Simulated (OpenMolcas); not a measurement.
**B, step by step**

We compute a series of 9 runs (ROHF/cc-pVDZ, CASSCF(3,4)/cc-pVDZ, CASPT2(3,4)/cc-pVDZ, CASPT2[IPEA 0](3,4)/cc-pVDZ, SC-NEVPT2(3,4)/cc-pVDZ, PC-NEVPT2(3,4)/cc-pVDZ, MC-PDFT[tPBE](3,4)/cc-pVDZ, MC-PDFT[ftPBE](3,4)/cc-pVDZ, and more) of B. 

The calculation is run with OpenMolcas 26.06.

88 further runs of the same task are left out: 88 set aside as unsound or not needed.

**1. A single-point energy at ROHF/cc-pVDZ (run 1)**

The input, geom.xyz:

```xyz
1

B      0.000000     0.000000     0.000000
```

The input, step1.inp:

```
&GATEWAY
BasLib
$CurrDir
Coord
geom.xyz
Basis
cc-pVDZ
Group
NoSym
&SEWARD
&SCF
UHF
Spin
2
PrOrbitals
1 2
&RASSCF
FileOrb
$Project.UnaOrb
Spin
2
Nactel
1 0 0
Inactive
2
Ras2
1
OutOrbitals
Canonical
OrbListing
Few
```

The basis set cc-pVDZ is read from a file made from the Basis Set Exchange's data (not shown).

Command:

```console
export MOLCAS_MEM=1860
pymolcas step1.inp > step1.log
```

The program printed:

```text
--- Start Module: gateway ---

                                              &GATEWAY

                       available to each process: 1.9 GB of memory, 1 thread

 Basis Set     1 Label: B.CC-PVDZ
 Basis set is read from library:.
 basistype.tbl is not found

++    Symmetry information:
      ---------------------

                    Character Table for C1

                             E
                    a        1  x, y, xy, Rz, z, xz, Ry, yz, Rx, I
--

++    Basis set information:
      ----------------------

      Basis set label: B.CC-PVDZ.........

      Electronic valence basis set:
      ------------------
      Associated Effective Charge   5.000000 au
      Associated Actual Charge      5.000000 au
      Nuclear Model: Point charge

      Shell  nPrim  nBasis  Cartesian Spherical Contaminant
         s       9       3        X
         p       4       2        X
         d       1       1                 X
--

++    Molecular structure info:
      -------------------------

                    ************************************************
                    **** Cartesian Coordinates / bohr, angstrom ****
                    ************************************************

     Center  Label                x              y              z                     x              y              z
        1      B1               0.000000       0.000000       0.000000              0.000000       0.000000       0.000000
--

            Nuclear Potential Energy              0.00000000 au

--- Stop Module: gateway /rc=_RC_ALL_IS_WELL_ ---

--- Start Module: seward ---

                                              &SEWARD

                       available to each process: 1.9 GB of memory, 1 thread

               SEWARD will generate:
                  Multipole Moment integrals up to order  2
                  Kinetic Energy integrals
                  Nuclear Attraction integrals (point charge)
                  One-Electron Hamiltonian integrals
                  Velocity integrals
                  Orbital angular momentum around (  0.0000   0.0000   0.0000 )
                  Velocity quadrupole around (  0.0000   0.0000   0.0000 )
                  Two-Electron Repulsion integrals

                   Integrals are discarded if absolute value <: 1.00E-14
                   Integral cutoff threshold is set to       <: 1.00E-16

            Nuclear Potential Energy              0.00000000 au

      Basis set specifications :
      Symmetry species         a
      Basis functions           14

--- Stop Module: seward /rc=_RC_ALL_IS_WELL_ ---
--- Module seward spent 1 second ---

--- Start Module: scf ---

                                                &SCF

                       available to each process: 1.9 GB of memory, 1 thread

++    Input section:
      --------------

      Header of the integral files:

      Cartesian coordinates in angstrom:
      -----------------------------------------------------
      No.  Label        X            Y            Z
      -----------------------------------------------------
       1   B1         0.00000000   0.00000000   0.00000000
      -----------------------------------------------------
      Nuclear repulsion energy =    0.00000000
--

++    Orbital specifications:
      -----------------------

      Symmetry species               1
                                     a
      Frozen orbitals                0
      Occupied orbitals alpha        3
      Occupied orbitals beta         2
      Secondary orbitals alpha      11
      Secondary orbitals beta       12
      Deleted orbitals               0
      Total number of orbitals      14
      Number of basis functions     14
--

      Molecular charge                           0.000

++    Optimization specifications:
      ----------------------------

      SCF Algorithm: Conventional USCF
      D(i)-D(i-1) density differences are used
      Number of density matrices in core                 5
      Maximum number of NDDO SCF iterations            400
      Maximum number of HF SCF iterations              400
      Threshold for SCF energy change             1.00E-09
      Threshold for density matrix                1.00E-04
      Threshold for Fock matrix                   1.50E-04
      Threshold for linear dependence             1.00E-09
      Threshold at which DIIS is turned on        1.50E-01
      Maximum depth in the DIIS procedure                5
      Maximum depth in the BFGS Hessian update          30
      Threshold at which QNR/C2DIIS is turned on  7.50E-02
      Threshold for Norm(delta) (QNR/C2DIIS)      1.00E-03
      All orbitals punched on: UHFORB
--

      Input vectors read from INPORB
      Orbital file label: *Guess orbitals

++ Convergence information
                               UHF SCF        iterations: Energy and convergence statistics

[... 10 lines left out ...]
       Convergence after   7 Iterations
[... 3 lines left out ...]
 *                                             SCF/KS-DFT Program, Final results                                             *
 *                                                       Final Results                                                       *
[... 94 lines left out ...]
      Title: Natural orbitals
[... 27 lines left out ...]
      Dipole Moment (debye):
[... 30 lines left out ...]
      Nuclear repulsion energy =    0.00000000
[... 40 lines left out ...]
      highest root included in the CI            1
      max. size of the explicit Hamiltonian      1
--

++    Optimization specifications:
      ----------------------------

      RASSCF algorithm: Conventional
      Maximum number of macro iterations       200
      Maximum number of SX iterations          100
      Threshold for RASSCF energy            1.000E-08
      Threshold for max MO rotation          1.000E-01
      Threshold for max BLB element          1.000E-04
      Level shift parameter                  5.000E-01
      Make Quasi-Newton update
--

      The MO-coefficients are taken from the file:
      step1.UnaOrb
      Title:UHF natural orbitals

      Total molecular charge    0.00

      ************************************************************************************************************************
      *                                            Wave function control section                                             *
      ************************************************************************************************************************

                                         RASSCF iterations: Energy and convergence statistics
                                         ----------------------------------------------------

          iter iter root      energy       change     param      element    value   shift minimum  type update hh:mm:ss
 Nr of preliminary CI iterations:   1
        1   1    4    1   -24.52657220    0.00E+00  -3.05E-03    3   8 1  2.76E-03*  0.36   0.00    SX    NO    0:00:00
        2   1    4    1   -24.52658521   -1.30E-05* -1.58E-03    3   8 1  1.44E-03*  0.36   0.00    SX    NO    0:00:00
        3   1    4    1   -24.52658906   -3.84E-06* -8.59E-04    3   8 1  7.78E-04*  0.36   0.00    SX    NO    0:00:00
        4   1    4    1   -24.52659029   -1.23E-06* -4.79E-04    3   8 1  4.34E-04*  0.36   0.00    SX    NO    0:00:00
        5   1    4    1   -24.52659070   -4.09E-07* -6.54E-04    3   8 1  2.46E-04*  0.36   2.37    LS   YES    0:00:00
        6   1    4    1   -24.52659090   -2.05E-07*  1.58E-05    2   5 1 -4.19E-05   0.36   1.00    QN   YES    0:00:00
        7   1    3    1   -24.52659091   -1.07E-09   7.98E-06    2   5 1 -1.41E-05   0.36   1.51    QN   YES    0:00:00
      Convergence after  7 iterations
        8   1    3    1   -24.52659091   -1.39E-10   7.98E-06    1   4 1 -1.43E-07   0.36   1.51    QN   YES    0:00:00

      ************************************************************************************************************************
                                                      Wave function printout:
                       occupation of active orbitals, and spin coupling of open shells (u,d: Spin up or down)
      ************************************************************************************************************************

      Note: transformation to natural orbitals
      has been made, which may change the order of the CSFs.

      printout of CI-coefficients larger than  0.05 for root  1
      energy=     -24.526591
      conf/sym  1     Coeff  Weight
             1  u   1.00000 1.00000

      Natural orbitals and occupation numbers for root  1
      sym 1:   1.000000

      ************************************************************************************************************************
      *                                                    Final results                                                     *
      ************************************************************************************************************************

++    Final optimization conditions:
      ------------------------------

      Average CI energy                             -24.52659091
      RASSCF energy for state  1                    -24.52659091
      Super-CI energy                                -0.00000000
      RASSCF energy change                           -0.00000000
      Max change in MO coefficients              -2.810E-05
      Max non-diagonal density matrix element     7.977E-06
      Maximum BLB matrix element                 -1.426E-07
      (orbital pair   1,   4 in symmetry   1)
      Norm of electronic gradient            1.883E-07
--

      Final state energy(ies):
      ------------------------

::    RASSCF root number  1 Total energy:    -24.52659091

++    Molecular orbitals:
      -------------------

      All orbitals are eigenfunctions of the PT2 Fock matrix

      Molecular orbitals for symmetry species 1: a

      Orbital                 1         2         3         4         5
      Energy            -7.6949   -0.4939   -0.0838    0.0600    0.0600

     1 B1     1s         1.0000   -0.0000    0.0000    0.0000   -0.0000
[... 12 lines of this table left out ...]
    14 B1     3d2+      -0.0001   -0.0007    0.0000   -0.0000   -0.0000
--

      Von Neumann Entropy (Root   1) =  0.50000

      Mulliken population analysis for root number:  1
      -----------------------------------------------

++    Molecular charges:
      ------------------

      Mulliken charges per centre and basis function type
      ---------------------------------------------------

                B1
      1s       4.0000
      2px      0.0636
      2pz      0.6228
      2py      0.3136
      3d2+     0.0000
      3d1+     0.0000
      3d0      0.0000
      3d1-     0.0000
      3d2-     0.0000
      Total    5.0000

      N-E     -0.0000

      Total electronic charge=    5.000000

      Total            charge=   -0.000000
--

      Expectation values of various properties for root number:  1
      -----------------------------------------------------------

++    Molecular properties:
      ---------------------

      Charge (e):
                      =   -0.0000
      Dipole Moment (debye):
      Origin of the operator (angstrom)=    0.0000    0.0000    0.0000
                   X= -1.8602E-16               Y= -2.3774E-16               Z= -2.2232E-16           Total=  3.7490E-16
      Quadrupole Moment (debye*angstrom):
      Origin of the operator (angstrom)=    0.0000    0.0000    0.0000
                  XX= -6.1407E+00              XY=  4.6273E-01              XZ=  6.5210E-01              YY= -6.9602E+00
                  YZ= -1.4484E+00              ZZ= -7.9736E+00
      In traceless form (debye*angstrom)
                  XX=  1.3261E+00              XY=  6.9409E-01              XZ=  9.7815E-01              YY=  9.6954E-02
                  YZ= -2.1726E+00              ZZ= -1.4231E+00
--

      Mulliken spin population analysis for root number:  1
      ---------------------------------------------------

++    Molecular charges:
      ------------------

      Mulliken spin population per centre and basis function type
      ---------------------------------------------------

                B1
      1s       0.0000
      2px      0.0636
      2pz      0.6228
      2py      0.3136
      3d2+     0.0000
      3d1+     0.0000
      3d0      0.0000
      3d1-     0.0000
      3d2-     0.0000
      Total    1.0000

      Total electronic spin=    1.000000
--

      Canonical orbitals are written to the RASORB file
      Natural orbitals for root   1 are written to the RASORB.1 file
      Spin density orbitals for root   1 are written to the SPDORB.1 file

--- Stop Module: rasscf /rc=_RC_ALL_IS_WELL_ ---

.##################.
.# Happy landing! #.
.##################.

    Timing: Wall=2.68 User=2.19 System=0.47
```

It took 3.3 s on 1 thread of Intel Xeon Platinum 8259CL at 2.50GHz (Skylake/Cascade Lake), shared host; peak memory 0.37 GiB.

**2. The B atom: the energy at CASSCF(3,4)/cc-pVDZ (run 2)**

geom.xyz is that of step 1.

The input, step2.input:

```
&gateway
baslib=$CurrDir
coord=geom.xyz
basis=cc-pVDZ
group=NoSym
&seward
&rasscf
fileorb=$CurrDir/step1.RasOrb
spin=2
nactel=3 0 0
inactive=1
ras2=4
orblisting=Few
orbappear=Compact
```

The basis set cc-pVDZ is read from a file made from the Basis Set Exchange's data (not shown).

Run the same way, it converges to -24.56036 Eh (log not shown).

Runs 3 to 8 aren't shown in full; the table further down has their settings and results.

(Continued in part 2 of 2.)
